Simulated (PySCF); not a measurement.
# [Ra(H2O)3]2+: forces at shaken geometries

Aim: move all atoms of relaxed [Ra(H2O)3]2+ at random and read energies and forces. The structure is generated, not taken from experiment.

Program: PySCF 2.14.0. Level of theory: PBE, Ra CRENBL with ECP78, O def2-SVP, H def2-SVP; scalar-relativistic core potentials, no spin–orbit coupling. These are calculated values, not measurements.

3 further runs of the same task are left out: 2 for a known fault of the program, 1 that didn't finish.

## (1) The starting structure

10 atoms, charge 2, spin multiplicity 1.

Bond lengths: Ra1–O2 2.740 Å, Ra1–O5 2.740 Å, Ra1–O8 2.740 Å, O2–H3 0.982 Å, O2–H4 0.982 Å, O5–H6 0.982 Å, O5–H7 0.982 Å, O8–H9 0.982 Å, O8–H10 0.982 Å. Angles: O2–Ra1–O5 120.0°, O2–Ra1–O8 120.0°, O5–Ra1–O8 120.0°, Ra1–O2–H3 128.7°, Ra1–O2–H4 128.7°, H3–O2–H4 102.6°, Ra1–O5–H6 128.7°, Ra1–O5–H7 128.7°, H6–O5–H7 102.6°, Ra1–O8–H9 128.7°, Ra1–O8–H10 128.7°, H9–O8–H10 102.6°.

Geometry (Å):

```xyz
10

Ra    0.00000    0.00000    0.00000
O     2.74011   -0.00002    0.00000
H     3.35407    0.67435    0.36381
H     3.35406   -0.67441   -0.36381
O    -1.37004    2.37302    0.00000
H    -2.26104    2.56753    0.36381
H    -1.09297    3.24190   -0.36381
O    -1.37008   -2.37300    0.00000
H    -1.09303   -3.24188    0.36381
H    -2.26108   -2.56749   -0.36381
```

Formal oxidation states: Ra +2. An earlier session relaxed this geometry at PBE, Ra CRENBL with ECP78, O def2-SVP, H def2-SVP (singlet, point group D3).

Its energy there is -252.529596 Eh.

## (2) Atoms moved at random, σ = 0.1 Å

The input, run.py (the lines that set the calculation):

```python
mol = gto.M(atom='''
Ra    -0.01051    -0.04949     0.12477
O      2.72064     0.02084    -0.05590
H      3.56903     0.58248     0.28364
H      3.34986    -0.57683    -0.26668
O     -1.47927     2.34662    -0.08176
H     -2.32373     2.62073     0.47391
H     -0.90320     3.14612    -0.22320
O     -1.48611    -2.36298    -0.08527
H     -1.14145    -3.25032     0.20996
H     -2.29526    -2.47718    -0.37946''',
    basis={'Ra': 'CRENBL', 'O': 'def2-SVP', 'H': 'def2-SVP'},
    ecp={'Ra': 'CRENBL'},
    charge=2, spin=0)
mf = dft.RKS(mol, xc='PBE')
mf.grids.atom_grid = (50, 194)
mf = mf.density_fit()  # fitting sets: Ra AutoAux, O def2-universal-JKFIT, H def2-universal-JKFIT
mf.conv_tol = 1e-08; mf.max_cycle = 55
mf.kernel(dm0)  # dm0: the density of the relaxed state
```

Command:

```console
> OMP_NUM_THREADS=2 python run.py
```

The log of the run:

```text
init E= -252.399451310918
  HOMO = -0.585602440137752  LUMO = -0.380492965105152  gap/eV = 5.58131
cycle= 1 E= -252.467509021853  delta_E= -0.0681  |g|= 0.253  |ddm|= 0.813
  HOMO = -0.515421177732389  LUMO = -0.358729097126389  gap/eV = 4.26381
cycle= 2 E= -252.444193106344  delta_E= 0.0233  |g|= 0.435  |ddm|= 1.01
  HOMO = -0.581856076715711  LUMO = -0.360137204179882  gap/eV = 6.03328
cycle= 3 E= -252.479900285127  delta_E= -0.0357  |g|= 0.0581  |ddm|= 0.676
  HOMO = -0.576565608932365  LUMO = -0.359893753732315  gap/eV = 5.89594
cycle= 4 E= -252.480516432512  delta_E= -0.000616  |g|= 0.00951  |ddm|= 0.0738
  HOMO = -0.577297723565647  LUMO = -0.359962511561299  gap/eV = 5.91399
cycle= 5 E= -252.480529498393  delta_E= -1.31e-05  |g|= 0.00473  |ddm|= 0.0136
  HOMO = -0.577135854764849  LUMO = -0.359997589520916  gap/eV = 5.90863
cycle= 6 E= -252.480533545409  delta_E= -4.05e-06  |g|= 0.000794  |ddm|= 0.00587
  HOMO = -0.577177646730544  LUMO = -0.359993055064447  gap/eV = 5.90989
cycle= 7 E= -252.480533689753  delta_E= -1.44e-07  |g|= 0.000195  |ddm|= 0.000874
  HOMO = -0.577178424440003  LUMO = -0.359993738123851  gap/eV = 5.90990
cycle= 8 E= -252.480533695796  delta_E= -6.04e-09  |g|= 7.66e-05  |ddm|= 0.000331
  HOMO = -0.577190202925685  LUMO = -0.359993029545272  gap/eV = 5.91024
Extra cycle  E= -252.4805336932  delta_E= 2.6e-09  |g|= 0.000142  |ddm|= 0.0002
converged SCF energy = -252.4805336932
```

It took 6.3 s on 2 threads of Arm Neoverse N1, shared host.

Result: E = -252.480534 Eh (+1.335 eV from the relaxed state), HOMO -15.71 eV, LUMO -9.80 eV, Mulliken charge on Ra1 +1.50 e, largest force component 7.944 eV/Å. 

```tsv
atom	Fx	Fy	Fz (eV/Å)
Ra1	-0.204	0.177	-0.097
O2	-0.052	5.293	2.570
H3	-2.987	0.018	-0.335
H4	3.008	-5.362	-2.234
O5	-0.969	0.251	1.394
H6	2.170	-0.203	-1.531
H7	-1.003	-0.167	0.214
O8	7.944	0.702	3.003
H9	-0.563	0.590	-0.344
H10	-7.344	-1.298	-2.641
```

## (3) Atoms moved at random, σ = 0.15 Å

The input, run.py (the lines that set the calculation):

```python
mol = gto.M(atom='''
Ra     0.04562     0.10838    -0.42947
O      2.58018     0.10667     0.20192
H      3.45488     0.70470     0.21989
H      3.40113    -0.86666    -0.31315
O     -1.32482     2.22679     0.22074
H     -2.60682     2.76847     0.36224
H     -0.71610     3.23942    -0.38451
O     -1.17484    -2.51288     0.18074
H     -1.15943    -3.33061     0.32426
H     -2.49980    -2.44428    -0.38266''',
    basis={'Ra': 'CRENBL', 'O': 'def2-SVP', 'H': 'def2-SVP'},
    ecp={'Ra': 'CRENBL'},
    charge=2, spin=0)
mf = dft.RKS(mol, xc='PBE')
mf.grids.atom_grid = (50, 194)
mf = mf.density_fit()  # fitting sets: Ra AutoAux, O def2-universal-JKFIT, H def2-universal-JKFIT
mf.conv_tol = 1e-08; mf.max_cycle = 55
mf.kernel(dm0)  # dm0: the density of the relaxed state
```

Command:

```console
> OMP_NUM_THREADS=2 python run.py
```

The log of the run:

```text
init E= -250.983079231779
  HOMO = -0.811149206168686  LUMO = -0.680715186960345  gap/eV = 3.54929
cycle= 1 E= -251.975843504619  delta_E= -0.993  |g|= 1.09  |ddm|= 1.64
  HOMO = -0.345170134790835  LUMO = -0.335394616524508  gap/eV = 0.26601
cycle= 2 E= -248.264644951334  delta_E= 3.71  |g|= 3.21  |ddm|= 17.8
  HOMO = -0.486067098798894  LUMO = -0.474686057116077  gap/eV = 0.30969
cycle= 3 E= -252.077555635016  delta_E= -3.81  |g|= 0.815  |ddm|=   17
  HOMO = -0.554915058523559  LUMO = -0.44202214026804  gap/eV = 3.07197
cycle= 4 E= -252.202488948928  delta_E= -0.125  |g|= 0.329  |ddm|= 0.919
  HOMO = -0.530079049978255  LUMO = -0.418798972327291  gap/eV = 3.02809
cycle= 5 E= -252.212546176838  delta_E= -0.0101  |g|= 0.269  |ddm|= 0.459
  HOMO = -0.552406841154106  LUMO = -0.407019955152599  gap/eV = 3.95618
cycle= 6 E= -252.228025020106  delta_E= -0.0155  |g|= 0.0715  |ddm|= 0.268
  HOMO = -0.545804068439711  LUMO = -0.40563029820512  gap/eV = 3.81432
cycle= 7 E= -252.228885955849  delta_E= -0.000861  |g|= 0.0359  |ddm|= 0.0783
  HOMO = -0.548861339225329  LUMO = -0.405271805540187  gap/eV = 3.90727
cycle= 8 E= -252.229157395334  delta_E= -0.000271  |g|= 0.00628  |ddm|= 0.0354
  HOMO = -0.548888395340828  LUMO = -0.405104578088439  gap/eV = 3.91256
cycle= 9 E= -252.229166126438  delta_E= -8.73e-06  |g|= 0.00169  |ddm|= 0.00815
  HOMO = -0.54897707794423  LUMO = -0.405039252995475  gap/eV = 3.91675
cycle= 10 E= -252.229166782046  delta_E= -6.56e-07  |g|= 0.000397  |ddm|= 0.00207
  HOMO = -0.548980641603855  LUMO = -0.405011160048387  gap/eV = 3.91761
cycle= 11 E= -252.229166822904  delta_E= -4.09e-08  |g|= 4.99e-05  |ddm|= 0.000517
  HOMO = -0.54898151156566  LUMO = -0.405008650511132  gap/eV = 3.91770
cycle= 12 E= -252.229166823625  delta_E= -7.21e-10  |g|= 8.89e-06  |ddm|= 7.53e-05
  HOMO = -0.548980230519721  LUMO = -0.405008499762405  gap/eV = 3.91767
Extra cycle  E= -252.229166823601  delta_E= 2.47e-11  |g|= 1.42e-05  |ddm|= 2.69e-05
converged SCF energy = -252.229166823601
```

Wall time 7.3 s (2 threads of Arm Neoverse N1, shared host).

Read off: E = -252.229167 Eh (+8.175 eV from the relaxed state), HOMO -14.94 eV, LUMO -11.02 eV, Mulliken charge on Ra1 +1.48 e, largest force component 13.388 eV/Å. 

```tsv
atom	Fx	Fy	Fz (eV/Å)
Ra1	-0.462	-0.983	0.210
O2	6.363	-2.445	-2.434
H3	-2.472	-0.916	0.387
H4	-3.445	3.356	2.056
O5	-2.322	6.189	-2.120
H6	5.049	-1.966	-0.530
H7	-2.811	-3.775	2.628
O8	-5.086	13.388	-4.655
H9	0.229	-12.303	2.213
H10	4.958	-0.547	2.246
```

## (4) Atoms moved at random, σ = 0.15 Å

The input, run.py (the lines that set the calculation):

```python
mol = gto.M(atom='''
Ra     0.01374    -0.06717    -0.09538
O      2.80750     0.12276    -0.08228
H      3.61593     0.67046     0.27415
H      3.45236    -0.60646    -0.15830
O     -1.49698     2.20706     0.27312
H     -2.47582     2.42768     0.51924
H     -1.44667     3.07052    -0.54223
O     -1.32295    -2.15028    -0.07453
H     -0.85841    -3.20151     0.31927
H     -2.28870    -2.47306    -0.43306''',
    basis={'Ra': 'CRENBL', 'O': 'def2-SVP', 'H': 'def2-SVP'},
    ecp={'Ra': 'CRENBL'},
    charge=2, spin=0)
mf = dft.RKS(mol, xc='PBE')
mf.grids.atom_grid = (50, 194)
mf = mf.density_fit()  # fitting sets: Ra AutoAux, O def2-universal-JKFIT, H def2-universal-JKFIT
mf.conv_tol = 1e-08; mf.max_cycle = 55
mf.kernel(dm0)  # dm0: the density of the relaxed state
```

Command:

```console
> OMP_NUM_THREADS=2 python run.py
```

The log of the run:

```text
init E= -251.93384274339
  HOMO = -0.68202197693709  LUMO = -0.473684689938275  gap/eV = 5.66915
cycle= 1 E= -252.401179436654  delta_E= -0.467  |g|= 0.48  |ddm|= 1.22
  HOMO = -0.477020365011427  LUMO = -0.352322015614572  gap/eV = 3.39321
cycle= 2 E= -252.236093007971  delta_E= 0.165  |g|= 1.03  |ddm|= 1.77
  HOMO = -0.569889709888158  LUMO = -0.3679066725552  gap/eV = 5.49624
cycle= 3 E= -252.446063718705  delta_E= -0.21  |g|= 0.0864  |ddm|= 1.28
  HOMO = -0.570033974806749  LUMO = -0.367880921499296  gap/eV = 5.50086
cycle= 4 E= -252.447411907104  delta_E= -0.00135  |g|= 0.0334  |ddm|= 0.102
  HOMO = -0.570185474001232  LUMO = -0.368301331959952  gap/eV = 5.49355
cycle= 5 E= -252.447612760377  delta_E= -0.000201  |g|= 0.00857  |ddm|= 0.0351
  HOMO = -0.570525915856564  LUMO = -0.368478090140236  gap/eV = 5.49800
cycle= 6 E= -252.447626321256  delta_E= -1.36e-05  |g|= 0.00151  |ddm|= 0.00814
  HOMO = -0.570470123582344  LUMO = -0.368490793011535  gap/eV = 5.49614
cycle= 7 E= -252.447626790179  delta_E= -4.69e-07  |g|= 0.000631  |ddm|= 0.00211
  HOMO = -0.570542840828625  LUMO = -0.368486343124861  gap/eV = 5.49824
cycle= 8 E= -252.447626857619  delta_E= -6.74e-08  |g|= 0.000233  |ddm|= 0.000773
  HOMO = -0.570540411397614  LUMO = -0.368495038489058  gap/eV = 5.49793
cycle= 9 E= -252.44762686869  delta_E= -1.11e-08  |g|= 3.35e-05  |ddm|= 0.000272
  HOMO = -0.570543365608806  LUMO = -0.36849580622366  gap/eV = 5.49799
cycle= 10 E= -252.447626868984  delta_E= -2.94e-10  |g|= 1.87e-06  |ddm|= 5.92e-05
  HOMO = -0.570543416934378  LUMO = -0.368495881771608  gap/eV = 5.49799
Extra cycle  E= -252.447626868984  delta_E= 6.82e-13  |g|= 2e-06  |ddm|= 5.02e-06
converged SCF energy = -252.447626868984
```

It took 6.8 s on 2 threads of Arm Neoverse N1, shared host.

Read off: E = -252.447627 Eh (+2.230 eV from the relaxed state), HOMO -15.53 eV, LUMO -10.03 eV, Mulliken charge on Ra1 +1.49 e, largest force component 6.329 eV/Å. 

```tsv
atom	Fx	Fy	Fz (eV/Å)
Ra1	0.880	1.498	0.069
O2	2.628	0.954	1.146
H3	-2.262	0.322	-0.473
H4	-0.533	-1.376	-0.654
O5	-1.900	4.037	-3.424
H6	1.809	-0.670	-0.022
H7	0.122	-3.431	3.334
O8	-1.389	-6.329	0.569
H9	-2.184	4.211	-1.675
H10	2.828	0.785	1.131
```

## (5) Results

| σ (Å) | energy rise (eV) | harmonic estimate −½ F·u (eV) | largest force component (eV/Å) |
| --- | --- | --- | --- |
| 0.1 | 1.335 | 1.408 | 7.94 |
| 0.15 | 8.175 | 5.879 | 13.39 |
| 0.15 | 2.230 | 2.153 | 6.33 |

Every displacement raises the energy. For a harmonic well the rise equals −½ F·u; the two differ by at most 28 % here (a move with σ = 0.15 Å), from anharmonicity, the grid and the small forces left at the relaxed point. These are double-zeta-type bases without diffuse functions. Spin–orbit coupling is left out.
